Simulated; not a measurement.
C2H7AlSSi, SMILES C[C]1([SiH3])[AlH][S]1, vertical energies of changing the electron count

Program: an electronic-structure code, Python API.

Run as a notebook:

**Cell 1**
```python
import dft
```

**Cell 2**
```python
SETTINGS = {
    "basis": "def2-TZVP",
    "xc": "R2SCAN0",
}


def energy(molecule, charge=0, unpaired=0):
    calc = (
        molecule.calculation()
        .basis(gaussian=SETTINGS["basis"])
        .functional(SETTINGS["xc"])
    )
    if charge:
        calc = calc.charge(charge)
    if unpaired:
        calc = calc.spin("collinear", total=unpaired)
    return calc.run(threads=1, pin="off").report["free_energy_ev"]
```

**Cell 3**
```python
geometry_ang = [
    ("C", [-1.3168, 0.4563, 0.6361]),
    ("C", [-0.1184, 0.3072, -0.2273]),
    ("Si", [1.3034, -0.4967, 0.6214]),
    ("Al", [-0.2954, -0.1964, -2.0804]),
    ("S", [0.3606, 1.7912, -1.1627]),
    ("H", [-1.1189, 1.1155, 1.5252]),
    ("H", [-2.1332, 1.0333, 0.0604]),
    ("H", [-1.7172, -0.471, 0.9364]),
    ("H", [1.6908, 0.2987, 1.8733]),
    ("H", [2.4955, -0.5468, -0.2478]),
    ("H", [0.9548, -1.864, 1.0529]),
    ("H", [-0.0283, -1.4825, -2.9534]),
]
c2h7alssi = dft.Crystal.molecule()
for symbol, xyz in geometry_ang:
    c2h7alssi = c2h7alssi.atom(symbol, xyz)
```

**Cell 4**
```python
parent = energy(c2h7alssi, 0, 0)
cation = energy(c2h7alssi, 1, 1)
print(f"E(N)   = {parent:.5f} eV")
print(f"E(N-1) = {cation:.5f} eV  (1 unpaired)")
print(f"vertical ionisation energy {cation - parent:.3f} eV")
```
Output:
```text
E(N)   = -27494.64523 eV
E(N-1) = -27486.68691 eV  (1 unpaired)
vertical ionisation energy 7.958 eV
```

At this unrelaxed geometry removing an electron costs 7.96 eV.

Notes:
- Total energies depend on the basis set; only differences at equal settings carry meaning.
- The geometry is a force-field or estimated start, not a minimum of this method, and the basis set is short of its limit. All parts are taken at fixed geometry, without zero-point energy. At an unrelaxed start these energies can be a whole eV from those at the minimum, and a small affinity can change sign.
- Finished in 100 s on 1 thread of Arm Neoverse V2 (shared host), peak memory 0.87 GiB.

(Lines on the test bed's own set-up are left out of the output.)
